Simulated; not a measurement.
# Ru2Pt: a trial structure relaxed, part 2 of 3

Aim: relax Ru2Pt from this start, MoSi2 (C11b) type (I4/mmm, No. 139), and see where it ends.

DFT PBE, scalar-relativistic, plane waves, PAW.

## Step 4: Full relaxation (candidate A)

The input, input.yaml:

```yaml
crystal:
  lattice:
    - [-1.6379342832, 1.6379342832, 4.1613289395]
    - [1.6379342832, -1.6379342832, 4.1613289395]
    - [1.6379342832, 1.6379342832, -4.1613289395]
  atoms:
    - { symbol: Ru, position: [0.6806882903, 0.6806882903, 0.0] }
    - { symbol: Ru, position: [0.3193117097, 0.3193117097, 0.0] }
    - { symbol: Pt, position: [0.0, 0.0, 0.0] }
basis:
  ecutwfc: 420
kpoints:
  mp_grid: { grid: [20, 20, 20] }
hamiltonian:
  xc: pbe
scf:
  occupations: { method: gaussian, width: 0.1 }
output:
  forces: true
  stress: true
  eigenvalues: true
relax:
  adjacent_minimum: "off"
  f_tol: 0.01
  max_steps: 80
  cell: { stress_tol: 0.05 }
```

Command:

```
> dft run input.yaml --threads 1 --pin off --max-ram 2560MiB --backend cpu --events-out ev --progress --plain --runs-dir out
```

What it wrote:

```text
Warning: RAYON_NUM_THREADS=1 ignored (pool sized by the plan → 1); use --threads N
basis.fft_grid_basis auto: the FFT boxes are laid along the combinations [[1, 0, 1], [0, 1, 1], [0, 0, 1]] of the cell's own vectors, 3.276, 3.276 and 4.763 Å long. The dense box has 24×24×32 points. Along the cell's own vectors, as sized, it would have 32×32×32, 1.78 times as many. Of the 16 symmetry operations that the crystal satisfies within crystal.symmetry.tolerance (time reversal apart; of a slab, those that keep its plane) the dense box along the cell's own vectors carries 16, and the one as laid loses 12 of those. basis.fft_grid_basis: typed keeps the cell's own vectors: state it where this run's energies or levels are differenced outside the engine with another run's, or held beside a run that keeps those vectors.
Engine: dft, aarch64-unknown-linux-gnu
Pseudopotentials: kind: paw
Pseudopotential: Ru, paw, valence charge 16, recommended cutoff 420 eV (normal), Ru.paw
Pseudopotential: Pt, paw, valence charge 18, recommended cutoff 420 eV (normal), Pt.paw
Functional definition: PBE
  parameter kappa = 0.804
  parameter beta = 0.06672455060314922
  exchange = pbe_x(kappa = kappa, mu = beta*pi^2/3)
  correlation = pbe_c(beta = beta)
Crystal: 3 atoms, lattice volume = 44.657 Å³
Basis set: ecut = 420 eV, 881 PW (Γ), FFT grids on a1+a3, a2+a3, a3, exchange–correlation on 48×48×64 points (8 copies of the dense FFT grid, shifted against one another)
Bands: 30, of which v1, the nominal top of the filled ones, is band 25 counted from 1 (24 counted from 0)
Symmetry: 16 space group operations
Space group: I4/mmm (ITA 139), of the structure as read, at distance tolerance 3.5e-5 Å
k-points: 641 of 8000
Non-local potential: Ru, projectors of the file, l = 0: 3, l = 1: 2, l = 2: 2, l = 3: 1
Non-local potential: Pt, projectors of the file, l = 0: 3, l = 1: 2, l = 2: 2, l = 3: 1
PAW form: soft (Blöchl's): semilocal exchange-correlation on the pseudo side does not see the compensation charge
PAW one-centre angular grid: Ru, 590 points (default); XC on 64 Gauss nodes
PAW one-centre angular grid: Pt, 590 points (default); XC on 64 Gauss nodes
Initial density: superposition of atomic densities (neutral atoms: chi_scale 0, normalization atom), corrected by the library's trained network
Initial wavefunctions: pseudopotential atomic-orbital guess
Functional: x = pbe(κ = 0.804, μ = 0.2195149727645171), c = pbe(β = 0.06672455060314922)
SCF iter   1: F=—  HF=-24279.414271 eV  |F-HF|=—  |Δ(HF+E_count)|=         —  Δρ=9.80e-3  dr2=1.38e-2  ethr=1.77e-3  ⟨swp⟩=4.5  Hψ=63727  notcnv=0
preconditioner: auto → Kerker (q_TF=auto, 2.780 Å⁻¹)  [metal: Δε(μ)=0.001 eV  Ē_g=5.440 eV  σ=0.100 eV  W_gap=0.00  n_scr=14 (ndim 8)  ℏωp=28.3 eV  f_vac=0.000  D(μ)=5.08/eV (n_scr^D=78)]
SCF iter   2: F=—  HF=-24279.416285 eV  |F-HF|=—  |Δ(HF+E_count)|=   2.01e-3  Δρ=4.82e-3  dr2=3.51e-3  ethr=2.76e-5  ⟨swp⟩=2.2  Hψ=38810  notcnv=0
SCF iter   3: F=—  HF=-24279.416398 eV  |F-HF|=—  |Δ(HF+E_count)|=   1.13e-4  Δρ=6.80e-4  dr2=1.48e-4  ethr=7.01e-6  ⟨swp⟩=2.5  Hψ=28588  notcnv=0
SCF iter   4: F=—  HF=-24279.416403 eV  |F-HF|=—  |Δ(HF+E_count)|=   4.68e-6  Δρ=1.31e-4  dr2=1.09e-5  ethr=2.97e-7  ⟨swp⟩=2.3  Hψ=32238  notcnv=0
SCF iter   5: F=—  HF=-24279.416397 eV  |F-HF|=—  |Δ(HF+E_count)|=   5.61e-6  Δρ=4.11e-5  dr2=9.59e-7  ethr=2.18e-8  ⟨swp⟩=2.0  Hψ=27678  notcnv=0
SCF iter   6: F=-24279.416397 eV  HF=-24279.416397 eV  |F-HF|=3.62e-9  |Δ(HF+E_count)|=   9.52e-8  Δρ=7.38e-6  dr2=1.80e-8  ethr=2.00e-10  ⟨swp⟩=5.4  Hψ=77562  notcnv=0
SCF 1 converged in 6 iterations: F = -24279.416397 eV  dr2 = 1.80e-8
relax step   1: F+E_penalty+E_count = -24279.41639696 eV  Δ(F+E_penalty+E_count) = +0.000e0 eV  max|allowed force component| = 4.175e-2 eV/Å  Δτ_max = 0.0000 Å  P = -0.045 GPa  Ω = 44.657 Å³  (6 SCF iters, dr2 threshold 1.00e-7 eV, accepted)
Crystal: 3 atoms, lattice volume = 44.594 Å³
Initial density: handed on by an earlier stage of this run
Initial wavefunctions: those handed on with the density
iter 1 solved again at ethr=5.93e-8 eV; its pass at ethr=3.10e-3 eV (dr2=2.97e-5 eV) is discarded
SCF iter   1: F=—  HF=-24279.416624 eV  |F-HF|=—  |Δ(HF+E_count)|=         —  Δρ=3.85e-4  dr2=3.27e-5  ethr=5.93e-8  ⟨swp⟩=2.5  Hψ=85413  notcnv=0
preconditioner: auto → Kerker (q_TF=auto, 2.781 Å⁻¹)  [metal: Δε(μ)=0.001 eV  Ē_g=5.443 eV  σ=0.100 eV  W_gap=0.01  n_scr=14 (ndim 8)  ℏωp=28.4 eV  f_vac=0.000  D(μ)=5.09/eV (n_scr^D=78)]
SCF iter   2: F=—  HF=-24279.416618 eV  |F-HF|=—  |Δ(HF+E_count)|=   6.60e-6  Δρ=2.18e-4  dr2=1.10e-5  ethr=5.93e-8  ⟨swp⟩=1.0  Hψ=19230  notcnv=0
SCF iter   3: F=—  HF=-24279.416617 eV  |F-HF|=—  |Δ(HF+E_count)|=   9.05e-7  Δρ=3.61e-5  dr2=8.11e-7  ethr=2.21e-8  ⟨swp⟩=2.2  Hψ=29413  notcnv=0
iter 4 did not close the SCF: its close was put off for the readings that it lacked (scf_convergence_deferred on its scf_iter line)
SCF iter   4: F=-24279.416617 eV  HF=-24279.416617 eV  |F-HF|=4.00e-8  |Δ(HF+E_count)|=   1.36e-7  Δρ=8.82e-6  dr2=5.76e-8  ethr=1.62e-9  ⟨swp⟩=2.1  Hψ=26127  notcnv=0
iter 5 did not close the SCF: its close was put off for the readings that it lacked (scf_convergence_deferred on its scf_iter line)
SCF iter   5: F=-24279.416617 eV  HF=-24279.416617 eV  |F-HF|=1.10e-9  |Δ(HF+E_count)|=   1.10e-8  Δρ=2.31e-6  dr2=1.98e-9  ethr=1.15e-10  ⟨swp⟩=2.0  Hψ=28007  notcnv=0
SCF iter   6: F=-24279.416617 eV  HF=-24279.416617 eV  |F-HF|=1.46e-11  |Δ(HF+E_count)|=  3.13e-10  Δρ=5.52e-7  dr2=8.18e-11  ethr=3.96e-12  ⟨swp⟩=1.3  Hψ=55784  notcnv=0
SCF 2 converged in 6 iterations: F = -24279.416617 eV  dr2 = 8.18e-11
relax step   2: F+E_penalty+E_count = -24279.41661665 eV  Δ(F+E_penalty+E_count) = -2.197e-4 eV  max|allowed force component| = 1.789e-2 eV/Å  Δτ_max = 0.0035 Å  P = +0.209 GPa  Ω = 44.594 Å³  energy of the carried Pulay correction = +2.743e-5 eV  (6 SCF iters, dr2 threshold 1.09e-7 eV, accepted)
Crystal: 3 atoms, lattice volume = 44.729 Å³
iter 1 solved again at ethr=5.21e-7 eV; its pass at ethr=3.10e-3 eV (dr2=2.60e-4 eV) is discarded
SCF iter   1: F=—  HF=-24279.416196 eV  |F-HF|=—  |Δ(HF+E_count)|=         —  Δρ=7.61e-4  dr2=2.51e-4  ethr=5.21e-7  ⟨swp⟩=2.4  Hψ=84413  notcnv=0
preconditioner: auto → Kerker (q_TF=auto, 2.779 Å⁻¹)  [metal: Δε(μ)=0.000 eV  Ē_g=5.420 eV  σ=0.100 eV  W_gap=0.00  n_scr=14 (ndim 8)  ℏωp=28.3 eV  f_vac=0.000  D(μ)=5.22/eV (n_scr^D=78)]
SCF iter   2: F=—  HF=-24279.416184 eV  |F-HF|=—  |Δ(HF+E_count)|=   1.26e-5  Δρ=4.25e-4  dr2=8.67e-5  ethr=5.02e-7  ⟨swp⟩=1.0  Hψ=19230  notcnv=0
SCF iter   3: F=—  HF=-24279.416168 eV  |F-HF|=—  |Δ(HF+E_count)|=   1.57e-5  Δρ=7.47e-5  dr2=5.33e-6  ethr=1.73e-7  ⟨swp⟩=1.1  Hψ=19328  notcnv=0
SCF iter   4: F=—  HF=-24279.416167 eV  |F-HF|=—  |Δ(HF+E_count)|=   1.57e-6  Δρ=2.58e-5  dr2=3.28e-7  ethr=1.07e-8  ⟨swp⟩=2.4  Hψ=29402  notcnv=0
iter 5 did not close the SCF: its close was put off for the readings that it lacked (scf_convergence_deferred on its scf_iter line)
SCF iter   5: F=-24279.416167 eV  HF=-24279.416167 eV  |F-HF|=3.74e-9  |Δ(HF+E_count)|=   6.68e-8  Δρ=6.64e-6  dr2=1.35e-8  ethr=6.57e-10  ⟨swp⟩=2.0  Hψ=29529  notcnv=0
SCF iter   6: F=-24279.416167 eV  HF=-24279.416167 eV  |F-HF|=1.46e-10  |Δ(HF+E_count)|=   1.36e-9  Δρ=1.79e-6  dr2=6.93e-10  ethr=2.69e-11  ⟨swp⟩=1.7  Hψ=56787  notcnv=0
SCF 3 converged in 6 iterations: F = -24279.416167 eV  dr2 = 6.93e-10
relax step   3: F+E_penalty+E_count = -24279.41616663 eV  Δ(F+E_penalty+E_count) = +4.500e-4 eV  max|allowed force component| = 2.830e-2 eV/Å  Δτ_max = 0.0057 Å  P = -0.734 GPa  Ω = 44.729 Å³  energy of the carried Pulay correction = -3.162e-5 eV  (6 SCF iters, dr2 threshold 1.39e-7 eV, rejected (line search))
Crystal: 3 atoms, lattice volume = 44.635 Å³
iter 1 solved again at ethr=2.20e-7 eV; its pass at ethr=3.10e-3 eV (dr2=1.10e-4 eV) is discarded
SCF iter   1: F=—  HF=-24279.416634 eV  |F-HF|=—  |Δ(HF+E_count)|=         —  Δρ=4.65e-4  dr2=8.55e-5  ethr=2.20e-7  ⟨swp⟩=3.0  Hψ=93727  notcnv=0
preconditioner: auto → Kerker (q_TF=auto, 2.780 Å⁻¹)  [metal: Δε(μ)=0.002 eV  Ē_g=5.434 eV  σ=0.100 eV  W_gap=0.01  n_scr=14 (ndim 8)  ℏωp=28.3 eV  f_vac=0.000  D(μ)=5.11/eV (n_scr^D=78)]
SCF iter   2: F=—  HF=-24279.416629 eV  |F-HF|=—  |Δ(HF+E_count)|=   5.36e-6  Δρ=2.69e-4  dr2=3.25e-5  ethr=1.71e-7  ⟨swp⟩=1.0  Hψ=19230  notcnv=0
SCF iter   3: F=—  HF=-24279.416625 eV  |F-HF|=—  |Δ(HF+E_count)|=   4.24e-6  Δρ=4.31e-5  dr2=1.53e-6  ethr=6.50e-8  ⟨swp⟩=1.7  Hψ=24012  notcnv=0
SCF iter   4: F=—  HF=-24279.416623 eV  |F-HF|=—  |Δ(HF+E_count)|=   1.39e-6  Δρ=1.17e-5  dr2=5.47e-8  ethr=3.06e-9  ⟨swp⟩=2.1  Hψ=28568  notcnv=0
SCF iter   5: F=—  HF=-24279.416623 eV  |F-HF|=—  |Δ(HF+E_count)|=   3.45e-9  Δρ=2.53e-6  dr2=2.26e-9  ethr=1.09e-10  ⟨swp⟩=2.1  Hψ=28266  notcnv=0
SCF iter   6: F=—  HF=-24279.416623 eV  |F-HF|=—  |Δ(HF+E_count)|=  3.20e-10  Δρ=7.49e-7  dr2=1.38e-10  ethr=4.53e-12  ⟨swp⟩=2.5  Hψ=31962  notcnv=0
SCF iter   7: F=-24279.416623 eV  HF=-24279.416623 eV  |F-HF|=3.64e-12  |Δ(HF+E_count)|=  3.64e-12  Δρ=1.56e-7  dr2=7.24e-12  ethr=1.00e-12  ⟨swp⟩=5.3  Hψ=86603  notcnv=0
SCF 4 converged in 7 iterations: F = -24279.416623 eV  dr2 = 7.24e-12
relax step   4: F+E_penalty+E_count = -24279.41662329 eV  Δ(F+E_penalty+E_count) = -6.634e-6 eV  max|allowed force component| = 1.261e-2 eV/Å  Δτ_max = 0.0024 Å  P = -0.132 GPa  Ω = 44.635 Å³  energy of the carried Pulay correction = +9.245e-6 eV  (7 SCF iters, accepted)
Crystal: 3 atoms, lattice volume = 44.618 Å³
iter 1 solved again at ethr=2.01e-8 eV; its pass at ethr=3.10e-3 eV (dr2=1.01e-5 eV) is discarded
SCF iter   1: F=—  HF=-24279.416671 eV  |F-HF|=—  |Δ(HF+E_count)|=         —  Δρ=1.16e-4  dr2=7.76e-6  ethr=2.01e-8  ⟨swp⟩=2.9  Hψ=84239  notcnv=0
preconditioner: auto → Kerker (q_TF=auto, 2.781 Å⁻¹)  [metal: Δε(μ)=0.001 eV  Ē_g=5.438 eV  σ=0.100 eV  W_gap=0.00  n_scr=14 (ndim 8)  ℏωp=28.3 eV  f_vac=0.000  D(μ)=5.12/eV (n_scr^D=78)]
SCF iter   2: F=—  HF=-24279.416667 eV  |F-HF|=—  |Δ(HF+E_count)|=   4.03e-6  Δρ=5.83e-5  dr2=1.98e-6  ethr=1.55e-8  ⟨swp⟩=1.0  Hψ=19230  notcnv=0
iter 3 did not close the SCF: its close was put off for the readings that it lacked (scf_convergence_deferred on its scf_iter line)
SCF iter   3: F=-24279.416667 eV  HF=-24279.416667 eV  |F-HF|=4.46e-8  |Δ(HF+E_count)|=   1.73e-7  Δρ=9.87e-6  dr2=6.74e-8  ethr=3.95e-9  ⟨swp⟩=1.0  Hψ=19233  notcnv=0
iter 4 did not close the SCF: its close was put off for the readings that it lacked (scf_convergence_deferred on its scf_iter line)
SCF iter   4: F=-24279.416667 eV  HF=-24279.416667 eV  |F-HF|=2.08e-9  |Δ(HF+E_count)|=   1.30e-8  Δρ=2.37e-6  dr2=3.48e-9  ethr=1.35e-10  ⟨swp⟩=2.0  Hψ=27045  notcnv=0
iter 5 did not close the SCF: its close was put off for the readings that it lacked (scf_convergence_deferred on its scf_iter line)
SCF iter   5: F=-24279.416667 eV  HF=-24279.416667 eV  |F-HF|=4.00e-11  |Δ(HF+E_count)|=  6.62e-10  Δρ=5.34e-7  dr2=1.13e-10  ethr=6.96e-12  ⟨swp⟩=2.1  Hψ=28813  notcnv=0
SCF iter   6: F=-24279.416667 eV  HF=-24279.416667 eV  |F-HF|=7.28e-12  |Δ(HF+E_count)|=  7.28e-12  Δρ=1.75e-7  dr2=9.81e-12  ethr=1.00e-12  ⟨swp⟩=1.8  Hψ=42299  notcnv=0
SCF 5 converged in 6 iterations: F = -24279.416667 eV  dr2 = 9.81e-12
relax step   5: F+E_penalty+E_count = -24279.41666679 eV  Δ(F+E_penalty+E_count) = -4.350e-5 eV  max|allowed force component| = 3.467e-7 eV/Å  Δτ_max = 0.0002 Å  P = -0.001 GPa  Ω = 44.618 Å³  energy of the carried Pulay correction = +1.669e-5 eV  (6 SCF iters, dr2 threshold 2.89e-7 eV, accepted)
Initial wavefunctions: pseudopotential atomic-orbital guess (no wavefunctions were taken with the density)
iter 1 solved again at ethr=4.30e-8 eV; its pass at ethr=3.10e-3 eV (dr2=2.15e-5 eV) is discarded
SCF iter   1: F=—  HF=-24279.416650 eV  |F-HF|=—  |Δ(HF+E_count)|=         —  Δρ=5.78e-6  dr2=2.62e-9  ethr=4.30e-8  ⟨swp⟩=3.0  Hψ=122383  notcnv=0
eigensolver tolerance schedule: the retry pair's looser diagonalisation over-reported the residual by 8221.56 of it (diagonalisation noise at 0.13 of the residual, at the tolerance the schedule requests for it); recorded, not acted on — ethr = c·dr2/N_el stays at c = 1.0e-1
SCF iter   2: F=—  HF=-24279.416645 eV  |F-HF|=—  |Δ(HF+E_count)|=   4.73e-6  Δρ=2.57e-6  dr2=5.16e-10  ethr=5.23e-12  ⟨swp⟩=3.0  Hψ=38963  notcnv=0
SCF iter   3: F=—  HF=-24279.416645 eV  |F-HF|=—  |Δ(HF+E_count)|=  2.80e-10  Δρ=7.32e-7  dr2=4.32e-11  ethr=1.03e-12  ⟨swp⟩=2.4  Hψ=34390  notcnv=0
iter 4 did not close the SCF: its close was put off for the readings that it lacked (scf_convergence_deferred on its scf_iter line)
SCF iter   4: F=-24279.416645 eV  HF=-24279.416645 eV  |F-HF|=0.00e0  |Δ(HF+E_count)|=  4.73e-11  Δρ=8.24e-8  dr2=1.42e-12  ethr=1.00e-12  ⟨swp⟩=1.0  Hψ=19230  notcnv=0
iter 5 did not close the SCF: its close was put off for the readings that it lacked (scf_convergence_deferred on its scf_iter line)
SCF iter   5: F=-24279.416645 eV  HF=-24279.416645 eV  |F-HF|=1.82e-11  |Δ(HF+E_count)|=  1.46e-11  Δρ=1.50e-8  dr2=1.11e-13  ethr=1.00e-12  ⟨swp⟩=1.0  Hψ=19230  notcnv=0
iter 6 did not close the SCF: its close was put off for the readings that it lacked (scf_convergence_deferred on its scf_iter line)
SCF iter   6: F=-24279.416645 eV  HF=-24279.416645 eV  |F-HF|=7.28e-12  |Δ(HF+E_count)|=  7.28e-12  Δρ=3.52e-9  dr2=4.78e-15  ethr=1.00e-12  ⟨swp⟩=1.0  Hψ=19230  notcnv=0
iter 7 did not close the SCF: its close was put off for the readings that it lacked (scf_convergence_deferred on its scf_iter line)
SCF iter   7: F=-24279.416645 eV  HF=-24279.416645 eV  |F-HF|=0.00e0  |Δ(HF+E_count)|=  3.64e-12  Δρ=9.14e-10  dr2=3.42e-16  ethr=1.00e-12  ⟨swp⟩=1.0  Hψ=19230  notcnv=0
SCF iter   8: F=-24279.416645 eV  HF=-24279.416645 eV  |F-HF|=1.46e-11  |Δ(HF+E_count)|=  3.64e-12  Δρ=2.70e-10  dr2=1.70e-17  ethr=1.00e-12  ⟨swp⟩=2.0  Hψ=54622  notcnv=0
SCF 6 converged in 8 iterations: F = -24279.416645 eV  dr2 = 1.70e-17
relax step   6: F+E_penalty+E_count = -24279.41664496 eV  Δ(F+E_penalty+E_count) = +2.183e-5 eV  max|allowed force component| = 1.318e-5 eV/Å  Δτ_max = 0.0000 Å  P = -0.001 GPa  Ω = 44.618 Å³  stress off target by 1.62e-2 GPa  SCF on the basis re-selected at this cell (its energy is not comparable with the rows above)  (8 SCF iters)
basis re-selected at this cell: Δ(F+E_penalty+E_count) = +2.183e-5 eV, ΔP = +0.000 GPa vs the last step (what re-selecting the basis moved, of the pressure what is left beyond the Pulay correction that the steps carried, after the strain that the cell walked since its last selection, with what the two solves' SCF thresholds leave and, on support functions, any second-order correction that the steps lacked; it is no measure of the basis error at this ecutwfc). This SCF's stress stands 1.62e-2 GPa from its target on what of the cell is left free (relax.cell.stress_tol is 5.00e-2 GPa) and its largest allowed force component is 1.32e-5 eV/Å (relax.f_tol is 1.00e-2 eV/Å): within both
SCF converged after 8 iterations
Free energy (F): -24279.416645 eV
Harris-Foulkes:  -24279.416645 eV  (|F-HF|=1.46e-11)
Internal energy: -24279.391025 eV  (E = F + TS)
E sigma→0 (E₀):  -24279.403835 eV
Entropy (-TS):   -0.025620 eV (-8.540 meV/atom)
Fermi energy:    21.967544 eV
--- Per-component energies (eV) ---
  E_band       = -301.809184
  E_kinetic    = 1664.914189
  E_local      = -4205.952960  (includes V_loc(G=0)·N_el)
  E_nonlocal   = 887.424231
  E_hartree    = 1432.416839
  E_xc         = -641.835817
  E_vxc        = -779.844088  (∫ρ·V_xc dr)
  E_paw        = -16376.187517  (= ΣΔE_a)
  E_vpaw       = -733.184035  (= ΣTr[D̂ρ^β])
  E_aug_tail   = -0.000198  (compensation charges beyond the density's cutoff)
  E_ewald      = -7040.169791
  E_smearing   = -0.025620  (= −TS)
  E_closure    = -0.000000  (closes the sum)
  Σ components = -24279.416645   (vs F -24279.416645, Δ=0.00e0)
--- Forces (eV/Å), atoms counted from 1 ---
  atom   1  Ru     0.00000000     0.00000000    -0.00001318
  atom   2  Ru    -0.00000000     0.00000000     0.00001318
  atom   3  Pt    -0.00000000     0.00000000    -0.00000000
  max |Σ_I F_I| component: 5.08e-21 eV/Å
--- Stress (GPa, compression-positive) ---
       -0.009246       0.000000      -0.000000
        0.000000      -0.009246       0.000000
       -0.000000      -0.000000       0.016197
  P = ⅓ Tr σ = -0.0008 GPa (-0.008 kbar)
--- Band table (eV; the first three rows and the last of 641) ---
  k-point 0: bands = ["-76.4385", "-50.9502", "-50.7670", "-30.8445", "-30.5617", "-30.5617", "-21.0725", "-21.0725", "-20.9909", "-20.7167", "-20.5750", "-20.5750", "13.4447", "17.0990", "17.2841", "17.5052", "17.9734", "18.1573", "19.1257", "19.1257", "19.9136", "20.3096", "20.3096", "20.3286", "20.3286", "21.0930", "22.5157", "23.0008", "27.3722", "28.6586"]
  k-point 1: bands = ["-76.4384", "-50.9478", "-50.7689", "-30.8443", "-30.5625", "-30.5625", "-21.0761", "-21.0668", "-20.9948", "-20.7113", "-20.5849", "-20.5745", "13.5361", "17.1204", "17.2988", "17.5264", "17.9942", "18.0981", "19.1115", "19.1476", "19.6617", "20.1039", "20.3074", "20.3328", "20.3417", "21.5203", "22.4943", "23.1228", "27.4653", "28.7437"]
  k-point 2: bands = ["-76.4383", "-50.9411", "-50.7747", "-30.8439", "-30.5649", "-30.5646", "-21.0865", "-21.0503", "-21.0067", "-20.6959", "-20.6130", "-20.5731", "13.8006", "17.1838", "17.3452", "17.5812", "17.8988", "18.0547", "19.0885", "19.1050", "19.1997", "19.9498", "20.3505", "20.3586", "20.4297", "22.1497", "22.4351", "23.3462", "27.7617", "29.0028"]
  k-point 640: bands = ["-76.4385", "-50.9435", "-50.7743", "-30.8382", "-30.5623", "-30.5623", "-21.0765", "-21.0765", "-20.8958", "-20.8247", "-20.5686", "-20.5686", "15.5244", "15.8123", "15.8257", "16.4957", "18.1839", "18.1839", "19.0182", "19.2303", "19.6979", "19.7374", "19.7374", "21.4120", "22.4485", "22.4762", "23.0949", "23.0949", "23.8675", "28.9327"]
--- Relaxed structure (5 steps of the walk, 4 accepted, 1 SCFs on fresh bases) ---
  F+E_penalty+E_count = -24279.41664496 eV   max|allowed force component| = 1.318e-5 eV/Å   (the final SCF, on the basis selected at the relaxed cell)
  cell:  # Å, volume = 44.6183 Å³
    - [-1.6385207171437088, 1.6385207171437088, 4.154787917101141]
    - [1.6385207171437088, -1.6385207171437088, 4.154787917101141]
    - [1.6385207171437088, 1.6385207171437088, -4.154787917101141]
  atoms:
    - { symbol: Ru, position: [0.6800009406472476, 0.6800009406472476, -2.246887856819254e-34] }
    - { symbol: Ru, position: [0.3199990593527523, 0.3199990593527523, -1.2871965556921874e-34] }
    - { symbol: Pt, position: [4.9937272302733066e-20, 4.9937272302733295e-20, 1.9400023320439938e-34] }
```

Run time: 4.4 min. Hardware: 1 thread of Arm Neoverse V1, shared host; peak memory 0.86 GiB.

Relaxation path:

| step | energy from step 1 (eV/cell) | largest force component (eV/Å) | pressure (GPa) | volume (Å³) |
| --- | --- | --- | --- | --- |
| 1 | 0.0000 | 0.0417 | -0.04 | 44.66 |
| 2 | -0.0002 | 0.0179 | 0.21 | 44.59 |
| 3 | 0.0002 | 0.0283 | -0.73 | 44.73 |
| 4 | -0.0002 | 0.0126 | -0.13 | 44.64 |
| 5 | -0.0003 | 0.0000 | 0.00 | 44.62 |
| 6 | -0.0002 | 0.0000 | 0.00 | 44.62 |

Step 1 is the start. Step 6 repeats the geometry before it on a plane-wave basis chosen anew for that cell, so its energy need not be comparable with the rows above. Step 3 was tried and not accepted.

Lengths and angles in the start's conventional setting:

|  | before | after | change |
| --- | --- | --- | --- |
| a (Å) | 3.276 | 3.277 | 0.0 % |
| b (Å) | 3.276 | 3.277 | 0.0 % |
| c (Å) | 8.323 | 8.310 | -0.2 % |
| volume (Å³/atom) | 14.89 | 14.87 | -0.1 % |
| shortest distance (Å) | 2.588 | 2.593 | +0.2 % |
| space group (0.01 Å) | I4/mmm | I4/mmm | same |

Forces and stress were held to the start's 16 operations: a distortion of lower symmetry was not tested.

[end of part 2 of 3]
